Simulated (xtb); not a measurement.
# One shape, several levels: SiHSF2 (SMILES F[SiH](F)[S])

We compute a comparison of 3 runs (GFN-FF, GFN2-xTB, GFN1-xTB) of SiHSF2. 

The calculation is run with xtb 6.7.1.

1 further run of the same task is left out (set aside as unsound or not needed).

**1. The system as given**

SiHSF2 has 5 atoms, charge 0, and is taken as a doublet. As SMILES, `F[SiH](F)[S]`. Geometry: relaxed at PBE0-D4/def2-TZVP.

Bond lengths: F1–Si2 1.583 Å, Si2–F3 1.583 Å, Si2–S4 2.103 Å, Si2–H5 1.474 Å. Angles: F1–Si2–F3 105.5°, F1–Si2–S4 111.8°, F3–Si2–S4 111.9°, F1–Si2–H5 110.0°, F3–Si2–H5 110.0°, S4–Si2–H5 107.6°.

**2. Energy and forces at GFN-FF (run 1)**

File geom.xyz:

```xyz
5

F     -0.294700    -0.440200     1.515400
Si     0.087400     0.010000     0.046800
F      0.080600     1.592500     0.075600
S     -1.256200    -0.752800    -1.380300
H      1.432800    -0.483300    -0.298900
```

On the command line:

```sh
xtb geom.xyz --gfnff --grad --uhf 1 > geom.out
```

What it wrote:

```text
* xtb version 6.7.1
[...]
         ::                     SUMMARY                     ::
         :::::::::::::::::::::::::::::::::::::::::::::::::::::
         :: total energy              -0.387871302951 Eh    ::
         :: gradient norm              0.017219552536 Eh/a0 ::
         ::.................................................::
         :: bond energy               -0.373396327432 Eh    ::
         :: angle energy               0.011841797389 Eh    ::
         :: torsion energy             0.000000000000 Eh    ::
         :: repulsion energy           0.031764853731 Eh    ::
         :: electrostat energy        -0.056210956276 Eh    ::
         :: dispersion energy         -0.001870670364 Eh    ::
         :: HB energy                  0.000000000000 Eh    ::
         :: XB energy                  0.000000000000 Eh    ::
         :: bonded atm energy          0.000000000000 Eh    ::
         :: external energy            0.000000000000 Eh    ::
         :: add. restraining           0.000000000000 Eh    ::
         :: total charge              -0.000000000000 e     ::
[...]
molecular dipole:
                 x           y           z       tot (Debye)
 q only:        0.321      -0.678      -0.874       2.928
           -------------------------------------------------
          | TOTAL ENERGY               -0.387871302951 Eh   |
          | GRADIENT NORM               0.017219552536 Eh/α |
           -------------------------------------------------
########################################################################
[WARNING] Runtime exception occurred
-1- gfnff_setup: Could not read topology file.
########################################################################
[...]
```

Standard error:

```text
normal termination of xtb
```

It took 0.048 s on 1 thread of Intel Xeon Platinum 8259CL at 2.50GHz (Skylake/Cascade Lake), shared host.

**3. Energy and forces at GFN2-xTB (run 2)**

File struc.tmol:

```
$coord
     -0.556902288927     -0.831857440060      2.863690969258  f
      0.165162063292      0.018897261246      0.088439182632  si
      0.152311925645      3.009388853467      0.142863295022  f
     -2.373873957755     -1.422585826618     -2.608388969821  s
      2.707599591364     -0.913304636032     -0.564839138651  h
$end
```

On the command line:

```sh
xtb struc.tmol --grad --json --gfn2 --uhf 1 --parallel 1 > struc.out 2> xtb.err
```

What it wrote:

```text
* xtb version 6.7.1
[...]
          :  # basis functions                  29          :
[...]
          :  # electrons                        25          :
[...]
          :  Hamiltonian                  GFN2-xTB          :
[...]
          :  net charge                          0          :
          :  unpaired electrons                  1          :
[...]
   *** convergence criteria satisfied after 14 iterations ***
[...]
         ::                     SUMMARY                     ::
         :::::::::::::::::::::::::::::::::::::::::::::::::::::
         :: total energy             -15.054909922320 Eh    ::
         :: gradient norm              0.028530124760 Eh/a0 ::
         :: HOMO-LUMO gap              6.273989208571 eV    ::
         ::.................................................::
         :: SCC energy               -15.103619871819 Eh    ::
         :: -> isotropic ES            0.037776991968 Eh    ::
         :: -> anisotropic ES         -0.000079872796 Eh    ::
         :: -> anisotropic XC         -0.002040453750 Eh    ::
         :: -> dispersion             -0.002848238150 Eh    ::
         :: repulsion energy           0.048709949498 Eh    ::
         :: add. restraining           0.000000000000 Eh    ::
         :: total charge               0.000000000000 e     ::
         :::::::::::::::::::::::::::::::::::::::::::::::::::::
[...]
        13        1.4896           -0.4215223             -11.4702 (HOMO)
        14                         -0.1909575              -5.1962 (LUMO)
[...]
          | TOTAL ENERGY              -15.054909922320 Eh   |
          | GRADIENT NORM               0.028530124760 Eh/α |
          | HOMO-LUMO GAP               6.273989208571 eV   |
           -------------------------------------------------
[...]
```

Standard error:

```text
normal termination of xtb
```

Wall time 0.048 s (1 thread of Intel Xeon Platinum 8259CL at 2.50GHz (Skylake/Cascade Lake), shared host).

**4. Energy and gradient at GFN1-xTB (run 3)**

Edit geom.xyz of step 2 so:

```diff
@@ -1,3 +1,3 @@
 5
-
+start
 F     -0.294700    -0.440200     1.515400
```

On the command line:

```sh
xtb geom.xyz --gfn 1 --json --grad --uhf 1 | tee geom.out
```

What it wrote:

```text
* xtb version 6.7.1
[...]
          :  # basis functions                  30          :
[...]
          :  # electrons                        25          :
[...]
          :  Hamiltonian                  GFN1-xTB          :
[...]
          :  net charge                          0          :
          :  unpaired electrons                  1          :
[...]
   *** convergence criteria satisfied after 10 iterations ***
[...]
         ::                     SUMMARY                     ::
         :::::::::::::::::::::::::::::::::::::::::::::::::::::
         :: total energy             -16.512274876717 Eh    ::
         :: gradient norm              0.026689054542 Eh/a0 ::
         :: HOMO-LUMO gap              8.259571848203 eV    ::
         ::.................................................::
         :: SCC energy               -16.559625679486 Eh    ::
         :: -> electrostatic           0.022205730524 Eh    ::
         :: repulsion energy           0.048672837404 Eh    ::
         :: dispersion energy         -0.001322034634 Eh    ::
         :: halogen bond corr.         0.000000000000 Eh    ::
         :: add. restraining           0.000000000000 Eh    ::
         :: total charge               0.000000000000 e     ::
         :::::::::::::::::::::::::::::::::::::::::::::::::::::
[...]
        13        1.4448           -0.4419848             -12.0270 (HOMO)
        14                         -0.1384511              -3.7674 (LUMO)
[...]
          | TOTAL ENERGY              -16.512274876717 Eh   |
          | GRADIENT NORM               0.026689054542 Eh/α |
          | HOMO-LUMO GAP               8.259571848203 eV   |
           -------------------------------------------------
[...]
```

Standard error:

```text
normal termination of xtb
```

Run time: 0.044 s. Hardware: 1 thread of Intel Xeon Platinum 8259CL at 2.50GHz (Skylake/Cascade Lake), shared host.

**5. The series**

```csv
run,level,energy (Eh),dipole moment (D),dispersion energy (kJ/mol),largest force (eV/Å),wall time
1,GFN-FF,-0.387871,2.93,-4.91,0.563,0.048 s
2,GFN2-xTB,-15.054910,1.53,-7.48,1.231,0.048 s
3,GFN1-xTB,-16.512275,1.21,-3.47,1.012,0.044 s
```

**6. Results**

| quantity | value |
| --- | --- |
| run 3: total energy | -16.51227 Eh |
| run 3: dipole moment | 1.21 D |
| run 3: HOMO energy (partly filled) | -12.03 eV |
| run 3: LUMO energy | -3.77 eV |
| run 3: dispersion energy | -3.47 kJ/mol |
| run 3: largest force on an atom | 1.012 eV/Å |

**Reading.** The dipole moment (its size) runs from 1.21 D (GFN1-xTB) to 2.93 D (GFN-FF). Force-field and semi-empirical energies have zeros of their own, so their totals don't compare. All runs together took 0.14 s, the longest 0.048 s.
